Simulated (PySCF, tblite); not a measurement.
**C7H18AlN: geometry, infrared bands and NMR shifts**

Wanted: the infrared bands and NMR shifts of C7H18AlN (`CC(C)[N@H+]([AlH3-])C1CCC1`), by calculation.

The runs use tblite 0.8.0 and PySCF 2.14.0, with density-fitted response routines of our own; the level of theory stands in each step. All values are computed, except where a source is named. Atoms count from 0, in the outputs and in this text.

### Step 1. The molecule as given

27 atoms, charge 0, multiplicity 1; geometry from: force field or distance geometry start.

Bonds of the start (Å): C0–C1 1.49, C1–C2 1.54, C1–N3 1.43, N3–Al4 1.94, N3–C5 1.42, C5–C6 1.50, C6–C7 1.52, C7–C8 1.52, C8–C5 1.52, C0–H9 1.11, C0–H10 1.10, C0–H11 1.11, C1–H12 1.12, C2–H13 1.12, C2–H14 1.11, C2–H15 1.09, N3–H16 1.06, Al4–H17 1.60, Al4–H18 1.61, Al4–H19 1.58, C5–H20 1.12, C6–H21 1.11, C6–H22 1.09, C7–H23 1.11, C7–H24 1.10, C8–H25 1.10, C8–H26 1.11.

### Step 2. Optimising the geometry with GFN2-xTB

The job: settings as JSON, then the geometry in Å.

```
{"job": {"kind": "relax", "xc": "GFN2-xTB", "basis": "xTB"}, "charge": 0, "multiplicity": 1}
C      1.702100     0.030600    -1.339200
C      1.480600    -0.426200     0.062400
C      2.655300     0.132900     0.887900
N      0.258600     0.011900     0.669600
Al    -0.572100    -1.427200     1.666200
C     -0.649200     0.691300    -0.192000
C     -1.216400    -0.058000    -1.358700
C     -2.472400     0.775600    -1.131900
C     -2.070000     0.754800     0.335800
H      2.797000     0.120100    -1.475400
H      1.279700     1.025400    -1.561700
H      1.365100    -0.764400    -2.033300
H      1.611200    -1.536300     0.121500
H      2.650500     1.238600     0.688100
H      2.455100     0.026600     1.970900
H      3.617100    -0.281900     0.578900
H      0.535600     0.703100     1.427200
H     -1.684500    -0.746000     2.593000
H      0.585500    -2.009300     2.614200
H     -1.179600    -2.537900     0.719600
H     -0.340500     1.718400    -0.518200
H     -1.447600    -1.123200    -1.157400
H     -0.815600     0.184300    -2.339300
H     -2.389800     1.806300    -1.524200
H     -3.421100     0.264400    -1.366300
H     -2.337900     1.659200     0.909300
H     -2.416700    -0.206600     0.765200
```

The run is started by

```console
OMP_NUM_THREADS=1 python probes_run.py task.json out
```

The driver reads the jobs from task.json and runs them one after another.

What it wrote:

```text
step      E/eV     max force
  0    -765.77482    2.455
  1    -766.13477    1.667
  2    -766.34292    0.907
  3    -766.48080    0.747
  4    -766.55426    0.538
  5    -766.60041    0.426
  6    -766.62643    0.349
  7    -766.64869    0.295
  8    -766.66831    0.286
  9    -766.68452    0.257
 10    -766.69758    0.242
 11    -766.71109    0.276
 12    -766.72795    0.304
 13    -766.74699    0.394
 14    -766.76265    0.342
 15    -766.77267    0.170
 16    -766.77985    0.171
 17    -766.78679    0.200
 18    -766.79469    0.289
 19    -766.80387    0.266
 20    -766.81376    0.246
 21    -766.82346    0.215
 22    -766.83235    0.220
 23    -766.84117    0.263
 24    -766.85062    0.200
 25    -766.85955    0.234
 26    -766.86674    0.159
 27    -766.87239    0.200
 28    -766.87652    0.141
 29    -766.87920    0.128
 30    -766.88103    0.091
 31    -766.88272    0.101
 32    -766.88471    0.106
 33    -766.88680    0.106
 34    -766.88852    0.087
 35    -766.88978    0.067
 36    -766.89088    0.070
 37    -766.89201    0.076
 38    -766.89310    0.085
 39    -766.89407    0.066
 40    -766.89499    0.072
 41    -766.89596    0.066
 42    -766.89706    0.069
 43    -766.89800    0.065
 44    -766.89885    0.063
 45    -766.89970    0.051
 46    -766.90051    0.063
 47    -766.90121    0.057
 48    -766.90189    0.057
 49    -766.90263    0.055
 50    -766.90345    0.061
 51    -766.90432    0.059
 52    -766.90525    0.065
 53    -766.90632    0.075
 54    -766.90751    0.064
 55    -766.90860    0.072
 56    -766.90946    0.054
 57    -766.91013    0.044
 58    -766.91066    0.055
 59    -766.91104    0.046
 60    -766.91140    0.038
 61    -766.91184    0.040
 62    -766.91241    0.048
 63    -766.91295    0.047
 64    -766.91340    0.038
 65    -766.91372    0.040
 66    -766.91404    0.038
 67    -766.91441    0.042
 68    -766.91477    0.048
 69    -766.91510    0.045
 70    -766.91542    0.040
 71    -766.91578    0.043
 72    -766.91614    0.031
 73    -766.91648    0.036
 74    -766.91679    0.039
 75    -766.91717    0.049
 76    -766.91766    0.049
 77    -766.91827    0.056
 78    -766.91899    0.055
 79    -766.91982    0.059
 80    -766.92069    0.077
 81    -766.92147    0.056
 82    -766.92207    0.042
 83    -766.92257    0.045
 84    -766.92309    0.077
 85    -766.92343    0.101
 86    -766.92421    0.073
 87    -766.92491    0.054
 88    -766.92563    0.043
 89    -766.92618    0.061
 90    -766.92682    0.056
 91    -766.92751    0.064
 92    -766.92834    0.072
 93    -766.92939    0.074
 94    -766.93090    0.098
 95    -766.93295    0.093
 96    -766.93570    0.106
 97    -766.93935    0.131
 98    -766.94272    0.238
 99    -766.94285    0.286
100    -766.95141    0.159
101    -766.95671    0.145
102    -766.96865    0.156
103    -766.97299    0.150
104    -766.97918    0.107
105    -766.98217    0.119
106    -766.98509    0.087
107    -766.98666    0.162
108    -766.98801    0.063
109    -766.98895    0.058
110    -766.99105    0.075
111    -766.99288    0.093
112    -766.99473    0.076
113    -766.99589    0.063
114    -766.99695    0.057
115    -766.99818    0.066
116    -766.99966    0.068
117    -767.00104    0.063
118    -767.00206    0.050
119    -767.00287    0.059
120    -767.00369    0.063
121    -767.00439    0.048
122    -767.00481    0.039
123    -767.00507    0.040
124    -767.00537    0.039
125    -767.00577    0.041
126    -767.00623    0.040
127    -767.00664    0.046
128    -767.00698    0.045
129    -767.00739    0.043
130    -767.00804    0.046
131    -767.00901    0.061
132    -767.01031    0.095
133    -767.01200    0.119
134    -767.01436    0.124
135    -767.01732    0.103
136    -767.02028    0.085
137    -767.02244    0.092
138    -767.02386    0.087
139    -767.02564    0.148
140    -767.02794    0.136
141    -767.03192    0.087
142    -767.03428    0.095
143    -767.03759    0.103
144    -767.04086    0.142
145    -767.03569    0.257
146    -767.04686    0.116
147    -767.04980    0.101
148    -767.05579    0.131
149    -767.05828    0.098
150    -767.06175    0.094
151    -767.06790    0.109
152    -767.07146    0.110
153    -767.07454    0.129
154    -767.07897    0.102
155    -767.08220    0.148
156    -767.08490    0.116
157    -767.08820    0.119
158    -767.09125    0.112
159    -767.09415    0.137
160    -767.09706    0.116
161    -767.10016    0.103
162    -767.10223    0.084
163    -767.10402    0.068
164    -767.10540    0.064
165    -767.10663    0.068
166    -767.10775    0.062
167    -767.10885    0.081
168    -767.10971    0.066
169    -767.11035    0.043
170    -767.11083    0.038
171    -767.11124    0.037
172    -767.11160    0.040
173    -767.11201    0.051
174    -767.11250    0.054
175    -767.11300    0.046
176    -767.11341    0.036
177    -767.11376    0.037
178    -767.11413    0.036
179    -767.11452    0.036
180    -767.11485    0.032
181    -767.11508    0.025
182    -767.11523    0.023
183    -767.11537    0.019
184    -767.11549    0.019
185    -767.11559    0.017
186    -767.11566    0.014
187    -767.11570    0.012
188    -767.11573    0.008
```

Step by step: (not every step is listed)

```csv
step,energy from step 0 (eV),largest force (eV/Å)
0,0.0000,2.4549
1,-0.3600,1.6671
2,-0.5681,0.9069
3,-0.7060,0.7471
4,-0.7794,0.5383
5,-0.8256,0.4257
6,-0.8516,0.3485
7,-0.8739,0.2952
8,-0.8935,0.2863
25,-1.0847,0.2344
42,-1.1222,0.0689
59,-1.1362,0.0462
76,-1.1428,0.0494
93,-1.1546,0.0736
110,-1.2162,0.0752
127,-1.2318,0.0461
144,-1.2660,0.1418
161,-1.3253,0.1030
178,-1.3393,0.0358
183,-1.3406,0.0192
184,-1.3407,0.0186
185,-1.3408,0.0173
186,-1.3408,0.0142
187,-1.3409,0.0117
188,-1.3409,0.0083
```

Distances of close pairs at the start and the end, largest changes first:

```
   bond  before (Å)  after (Å)  change (Å)
 N3–Al4       1.938      2.052      +0.115
  C1–N3       1.433      1.472      +0.039
 N3–H16       1.062      1.024      -0.038
  C5–C6       1.498      1.536      +0.038
 C2–H13       1.124      1.089      -0.035
  N3–C5       1.424      1.457      +0.033
Al4–H17       1.600      1.567      -0.033
  C0–C1       1.491      1.521      +0.030
```

The final coordinates are the input of the step that follows.

### Step 3. Vibrational analysis with GFN2-xTB

The job: settings as JSON, then the geometry in Å.

```
{"job": {"kind": "ir", "xc": "GFN2-xTB", "basis": "xTB"}, "charge": 0, "multiplicity": 1}
C      1.776491    -0.575165    -1.186640
C      1.586929    -0.378391     0.309379
C      2.475415     0.738555     0.848497
N      0.170319    -0.166878     0.650887
Al    -0.526860    -2.049652     1.076332
C     -0.568941     0.791803    -0.160122
C     -1.370176     0.176189    -1.316706
C     -2.618889     0.930305    -0.840915
C     -1.887009     1.270407     0.466082
H      2.795876    -0.896722    -1.383697
H      1.595340     0.343860    -1.738715
H      1.095576    -1.344071    -1.541613
H      1.857360    -1.323104     0.810095
H      2.209812     1.697555     0.405985
H      2.382553     0.817054     1.930359
H      3.516088     0.534639     0.611166
H      0.162235     0.178888     1.614566
H     -2.068691    -1.820991     1.240287
H      0.320890    -2.152418     2.413121
H     -0.041146    -2.935210    -0.127391
H      0.069593     1.628296    -0.468220
H     -1.458650    -0.901225    -1.172150
H     -1.022746     0.390315    -2.324704
H     -2.840991     1.808146    -1.444345
H     -3.519727     0.333333    -0.733886
H     -1.919619     2.309660     0.788676
H     -2.190927     0.621246     1.285833
```

What it wrote:

```text
mode    cm-1     km/mol
  1      73.9      0.76
  2      84.3      0.81
  3      94.5      0.41
  4     129.5      0.43
  5     155.9      0.38
  6     176.2      0.31
  7     194.0      0.11
  8     211.5      0.07
  9     258.5      0.37
 10     281.7      1.36
 11     316.9      0.43
 12     376.2      1.46
 13     404.0      1.22
 14     470.2     11.78
 15     500.6     31.27
 16     539.2     26.98
 17     548.4      2.48
 18     684.2      4.70
 19     762.5    365.59
 20     769.0    315.58
 21     789.5    761.95
 22     809.8     23.42
 23     816.1     22.08
 24     860.2      2.19
 25     927.5      1.27
 26     940.8     30.16
 27     950.3     36.53
 28     982.6     14.72
 29     995.7      1.37
 30     999.6      6.84
 31    1035.4      0.44
 32    1044.1      1.43
 33    1078.5      3.24
 34    1119.1     10.15
 35    1130.6      1.06
 36    1157.1     21.78
 37    1176.1     16.75
 38    1185.5      4.96
 39    1197.7     25.46
 40    1202.6     13.87
 41    1230.7     21.03
 42    1246.5      3.62
 43    1254.4      7.52
 44    1257.7      2.32
 45    1283.4     17.45
 46    1318.7      8.84
 47    1320.8     31.73
 48    1356.8     18.18
 49    1401.7     18.06
 50    1417.7      7.41
 51    1440.6      2.21
 52    1451.6      1.90
 53    1479.5      0.45
 54    1482.6      4.51
 55    1490.7      1.31
 56    1494.8      3.79
 57    1501.5      5.87
 58    1599.5    383.21
 59    1653.6    375.87
 60    1678.8    272.92
 61    2841.1     29.47
 62    2896.6     45.97
 63    2979.3     15.96
 64    2999.6     10.05
 65    3004.4     23.62
 66    3010.4     35.72
 67    3020.4     13.47
 68    3021.6     86.99
 69    3027.0     26.24
 70    3037.4     30.14
 71    3038.0     45.72
 72    3047.4      7.69
 73    3049.0      7.24
 74    3054.4     34.75
 75    3226.8     10.88
```

The strongest bands and the atoms that carry them (share of the mass-weighted mode):

| cm⁻¹ | km/mol | atoms |
| --- | --- | --- |
| 762 | 365.6 | H19 57 %, H18 27 %, H17 10 % |
| 769 | 315.6 | H17 49 %, H18 37 % |
| 790 | 762.0 | H18 35 %, H19 27 %, H17 25 % |
| 1600 | 383.2 | H18 95 % |
| 1654 | 375.9 | H19 91 % |
| 1679 | 272.9 | H17 92 % |
| 2897 | 46.0 | H20 92 % |
| 3022 | 87.0 | H23 50 %, H22 26 % |

### Step 4. Nuclear shieldings: PBE0/pcSseg-1

Same as in step 3 but for these lines:

```diff
@@ -1,2 +1,2 @@
-{"job": {"kind": "ir", "xc": "GFN2-xTB", "basis": "xTB"}, "charge": 0, "multiplicity": 1}
+{"job": {"kind": "nmr", "xc": "PBE0", "basis": "pcSseg-1"}, "charge": 0, "multiplicity": 1}
 C      1.776491    -0.575165    -1.186640
```

Method: GIAO PBE0/pcSseg-1 NMR shielding, non-relativistic, gas phase.

What it wrote:

```text
coarse grid: 21448 points
cycle   1  E = -574.0486715782  dE =  8.342e-01  |g| = 4.556e-01  |ddm| = 4.468e+00
cycle   2  E = -574.0528258612  dE = -4.154e-03  |g| = 4.658e-01  |ddm| = 8.467e-01
cycle   3  E = -574.1067387548  dE = -5.391e-02  |g| = 5.157e-02  |ddm| = 4.099e-01
cycle   4  E = -574.1072765465  dE = -5.378e-04  |g| = 2.255e-02  |ddm| = 6.763e-02
cycle   5  E = -574.1073824996  dE = -1.060e-04  |g| = 6.371e-03  |ddm| = 2.419e-02
cycle   6  E = -574.1073908591  dE = -8.360e-06  |g| = 1.731e-03  |ddm| = 6.939e-03
final grid: 198040 points
cycle   7  E = -574.1622917430  dE = -1.042e-04  |g| = 1.176e-02  |ddm| = 6.496e-02
cycle   8  E = -574.1622755276  dE =  1.622e-05  |g| = 1.432e-02  |ddm| = 2.357e-02
cycle   9  E = -574.1623266938  dE = -5.117e-05  |g| = 1.035e-03  |ddm| = 1.375e-02
cycle  10  E = -574.1623268983  dE = -2.045e-07  |g| = 4.231e-04  |ddm| = 1.433e-03
cycle  11  E = -574.1623269360  dE = -3.778e-08  |g| = 8.466e-05  |ddm| = 3.842e-04
cycle  12  E = -574.1623269374  dE = -1.319e-09  |g| = 3.025e-05  |ddm| = 1.005e-04
cycle  13  E = -574.1623269376  dE = -2.096e-10  |g| = 4.378e-06  |ddm| = 2.815e-05
converged SCF energy = -574.1623269376

GIAO shielding tensors (ppm)
atom      isotropic    diamagn.    paramagn.     s11        s22        s33       span
  0 C      167.602     250.777     -83.174    158.275    161.638    182.894     24.619
  1 C      137.709     245.616    -107.908    118.352    130.044    164.730     46.378
  2 C      164.092     248.415     -84.323    138.307    164.043    189.926     51.620
  3 N      182.548     325.391    -142.842    146.808    193.388    207.450     60.642
  4 Al     432.933     797.262    -364.328    423.531    432.084    443.185     19.654
  5 C      141.615     246.131    -104.516    122.527    143.223    159.096     36.570
  6 C      156.093     249.875     -93.783    144.651    146.571    177.057     32.406
  7 C      171.876     254.064     -82.188    162.021    169.987    183.621     21.600
  8 C      158.548     251.174     -92.626    142.113    150.992    182.540     40.427
  9 H       30.770      30.442       0.327     26.376     27.681     38.252     11.876
 10 H       31.018      33.054      -2.036     27.209     30.567     35.276      8.067
 11 H       29.882      32.586      -2.704     25.409     29.331     34.906      9.497
 12 H       27.888      32.940      -5.052     22.716     28.542     32.406      9.690
 13 H       30.360      31.442      -1.082     26.133     30.023     34.924      8.791
 14 H       30.797      30.681       0.115     26.254     28.457     37.679     11.425
 15 H       30.623      29.213       1.410     25.800     28.003     38.066     12.266
 16 H       29.931      37.733      -7.802     24.779     28.167     36.847     12.069
 17 H       27.379      31.740      -4.361     23.286     27.339     31.513      8.227
 18 H       27.772      31.728      -3.956     23.968     26.784     32.563      8.596
 19 H       27.644      31.427      -3.782     24.168     27.247     31.518      7.350
 20 H       28.269      34.207      -5.938     23.350     30.180     31.277      7.927
 21 H       29.014      32.827      -3.813     25.875     29.444     31.722      5.847
 22 H       29.629      31.857      -2.228     25.248     28.796     34.842      9.594
 23 H       29.826      30.279      -0.452     26.517     26.749     36.213      9.695
 24 H       29.622      29.551       0.071     25.326     26.961     36.579     11.253
 25 H       29.495      30.918      -1.423     25.659     26.835     35.990     10.331
 26 H       29.129      32.263      -3.134     26.124     28.628     32.635      6.512
```

It took 64 s on 1 thread of Arm Neoverse V1, shared host; peak memory 1.2 GiB.

The references, computed at this level on geometries of the same kind, shield at (ppm): ¹H TMS 31.72, ¹³C TMS 186.9, ¹⁵N NH3 267.7, ²⁷Al AlH4- 490.0. Their shielding less the atom's gives the shift. The references are single molecules in the gas phase, so shifts against H2O, NH3, PH3, H3PO4 or CFCl3 are not on the usual liquid scales and can be off by tens of ppm. Shifts against hydride references such as AlH4− lie on their own scale. Atoms listed in one row are averaged.

| atoms | environment | σ (ppm) | δ (ppm) |
| --- | --- | --- | --- |
| C1 | sp3 CH bonded to N | 137.7 | 49.2 |
| C5 | sp3 CH bonded to N | 141.6 | 45.3 |
| C6 | sp3 CH2 in a ring | 156.1 | 30.8 |
| C8 | sp3 CH2 in a ring | 158.5 | 28.4 |
| C2 | methyl carbon | 164.1 | 22.8 |
| C0 | methyl carbon | 167.6 | 19.3 |
| C7 | sp3 CH2 in a ring | 171.9 | 15.0 |
| H17, H18, H19 | hydrogen on an aluminium bonded to N | 27.60 | 4.12 |
| H12 | hydrogen on an sp3 CH bonded to N | 27.89 | 3.83 |
| H20 | hydrogen on an sp3 CH bonded to N | 28.27 | 3.45 |
| H21 | hydrogen on an sp3 CH2 in a ring | 29.01 | 2.70 |
| H26 | hydrogen on an sp3 CH2 in a ring | 29.13 | 2.59 |
| H25 | hydrogen on an sp3 CH2 in a ring | 29.50 | 2.22 |
| H24 | hydrogen on an sp3 CH2 in a ring | 29.62 | 2.10 |
| H22 | hydrogen on an sp3 CH2 in a ring | 29.63 | 2.09 |
| H23 | hydrogen on an sp3 CH2 in a ring | 29.83 | 1.89 |
| H16 | hydrogen on a donor nitrogen of a Lewis adduct | 29.93 | 1.79 |
| H9, H10, H11 | hydrogen on a methyl carbon | 30.56 | 1.16 |
| H13, H14, H15 | hydrogen on a methyl carbon | 30.59 | 1.12 |
| N3 | donor nitrogen of a Lewis adduct | 182.5 | 85.2 |
| Al4 | aluminium bonded to N, 3 H | 432.9 | 57.0 |

The run also stored atomic charges by several schemes (e):

| atoms | Mulliken | IAO | Hirshfeld | ESP fit |
| --- | --- | --- | --- | --- |
| C0 | -0.21 | -0.42 | -0.11 | -0.62 |
| C1 | -0.20 | 0.01 | 0.04 | 0.68 |
| C2 | -0.21 | -0.43 | -0.12 | -0.62 |
| N3 | -0.62 | -0.33 | -0.07 | -0.80 |
| Al4 | 0.60 | 0.40 | 0.28 | 0.68 |
| C5 | -0.13 | -0.02 | 0.03 | 0.40 |
| C6 | -0.16 | -0.26 | -0.07 | -0.13 |
| C7 | -0.21 | -0.26 | -0.06 | -0.13 |
| C8 | -0.15 | -0.27 | -0.07 | -0.15 |

Mayer bond orders: C0–C1 1.05, C1–C2 1.04, C1–N3 0.87, N3–Al4 0.37, N3–C5 0.84, C5–C6 1.03, C6–C7 1.06, C7–C8 1.06, C8–C5 1.03.

Ring of atoms C5, C6, C7, C8: NICS(0) -0.5, NICS(1) -0.6, NICS(1)zz 3.3 ppm (means of both faces).

### Step 5. What came out

```
                                                              quantity                                                                       value
                             strongest single infrared mode (GFN2-xTB)                                                        790 cm⁻¹, 762 km/mol
                                          zero-point energy (GFN2-xTB)                                                              144.5 kcal/mol
                                ¹³C shifts against TMS (PBE0/pcSseg-1)                                49.2, 45.3, 30.8, 28.4, 22.8, 19.3, 15.0 ppm
¹H shifts against TMS (PBE0/pcSseg-1, means over atoms taken as alike)  4.12, 3.83, 3.45, 2.70, 2.59, 2.22, 2.10, 2.09, 1.89, 1.79, 1.16, 1.12 ppm
                                ¹⁵N shifts against NH3 (PBE0/pcSseg-1)                                                                    85.2 ppm
                             ²⁷Al shifts against AlH4- (PBE0/pcSseg-1)                                                                    57.0 ppm
```

In words: The optimisation took 188 steps and gained 1.341 eV; among the close pairs (by a distance rule), N3–Al4 changed most, from 1.938 to 2.052 Å. All 75 modes are real, so the xTB geometry is a minimum. The strongest single mode, at 790 cm⁻¹, has its largest shares on H18, H19 and H17 (the list is cut at 3 atoms). GFN2-xTB is a fitted tight-binding method: band positions and strengths are rough. Its intensities can rank the bands wrongly. At PBE0/pcSseg-1: Shielding is most anisotropic at N3 (span 61 ppm, paramagnetic term -143 ppm).
